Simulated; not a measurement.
# InSe: the cost of one run

Computed with an electronic-structure code (DFT PBEsol+D3(BJ), scalar-relativistic, plane waves, PAW, unless a step's input says otherwise).

### Step 1. Starting point

It takes space group P2/m (No. 10, monoclinic). The conventional cell has a = 11.020 Å, b = 4.110 Å, c = 30.323 Å, α = 90.00°, β = 90.00°, γ = 90.00°. Around In (site symmetry m) lie 1 Se at 2.58 Å and 1 In at 2.74 Å. Se (site symmetry m) is surrounded by 3 In at 2.58 to 2.78 Å. Se (site symmetry m) has 1 In at 2.58 Å as nearest neighbours. In (site symmetry m) is surrounded by 3 Se at 2.58 to 2.78 Å and 1 In at 2.74 Å. Only part of the 10 independent sites is listed.

Coordinates:

```
CELL_PARAMETERS angstrom
4.11000 0.00000 0.00000
0.00000 11.02000 0.00000
0.00000 0.00000 30.32329
ATOMIC_POSITIONS crystal
In 0.50000 0.37625 0.32978
Se 0.50000 0.83015 0.34542
Se 0.50000 0.14941 0.35089
In 0.50000 0.60331 0.36653
In 0.00000 0.86604 0.40570
Se 0.00000 0.31993 0.42134
Se 0.00000 0.63920 0.42681
In 0.00000 0.09309 0.44245
In 0.50000 0.35582 0.48163
Se 0.50000 0.80971 0.49727
Se 0.50000 0.12898 0.50273
In 0.50000 0.58287 0.51837
In 0.00000 0.84560 0.55755
Se 0.00000 0.29950 0.57319
Se 0.00000 0.61876 0.57866
In 0.00000 0.07266 0.59430
In 0.50000 0.33538 0.63347
Se 0.50000 0.78928 0.64911
Se 0.50000 0.10854 0.65458
In 0.50000 0.56244 0.67022
```

Slab cut from the bulk at the bulk's listed lattice constants, lower half held.

### Step 2. Relaxing the atoms

input.yaml reads:

```yaml
crystal:
  lattice:
    - [4.11, 0.0, 0.0]
    - [0.0, 11.02, 0.0]
    - [0.0, 0.0, 30.3232888022]
  atoms:
    - { symbol: In, position: [0.5, 0.37625492, 0.3297795323] }
    - { symbol: Se, position: [0.5, 0.83015005, 0.3454197645] }
    - { symbol: Se, position: [0.5, 0.14941437, 0.3508862576] }
    - { symbol: In, position: [0.5, 0.60330951, 0.3665264992] }
    - { symbol: In, position: [0.0, 0.86603713, 0.4057030175] }
    - { symbol: Se, position: [0.0, 0.31993227, 0.421343259] }
    - { symbol: Se, position: [0.0, 0.63919659, 0.4268097521] }
    - { symbol: In, position: [0.0, 0.09309172, 0.4424499936] }
    - { symbol: In, position: [0.5, 0.35581935, 0.4816265119] }
    - { symbol: Se, position: [0.5, 0.80971448, 0.4972667535] }
    - { symbol: Se, position: [0.5, 0.1289788, 0.5027332465] }
    - { symbol: In, position: [0.5, 0.58287394, 0.5183734881] }
    - { symbol: In, position: [0.0, 0.84560156, 0.5575500064] }
    - { symbol: Se, position: [0.0, 0.2994967, 0.5731902479] }
    - { symbol: Se, position: [0.0, 0.61876102, 0.578656741] }
    - { symbol: In, position: [0.0, 0.07265615, 0.5942969825] }
    - { symbol: In, position: [0.5, 0.33538377, 0.6334735008] }
    - { symbol: Se, position: [0.5, 0.78927891, 0.6491137424] }
    - { symbol: Se, position: [0.5, 0.10854323, 0.6545802355] }
    - { symbol: In, position: [0.5, 0.56243837, 0.6702204677] }
basis:
  ecutwfc: 420.0
  fft_grid_basis: typed
kpoints:
  mp_grid: { grid: [6, 3, 1] }
hamiltonian:
  xc: pbesol
  dispersion: d3bj
  pseudopotentials: { kind: paw }
scf:
  occupations: { method: gaussian, width: 0.05 }
output:
  forces: true
  eigenvalues: true
efield:
  axis: 3
  dipole_correction: true
  ramp_width: 0.04
relax:
  adjacent_minimum: "off"
  f_tol: 0.04
  max_steps: 40
  constraints: [{ sites: [0, 1, 2, 3, 4, 5, 6, 7, 8] }]
```

Command:

```sh
$ dft run input.yaml --threads 4 --pin off --max-ram 8847MiB --backend cpu --events-out ev --progress --plain --runs-dir out
```

**Question.** How long does this run take on 4 threads of Arm Neoverse N1, shared host, and how much memory does it need?

About 29 min, with a peak of 4.8 GiB.
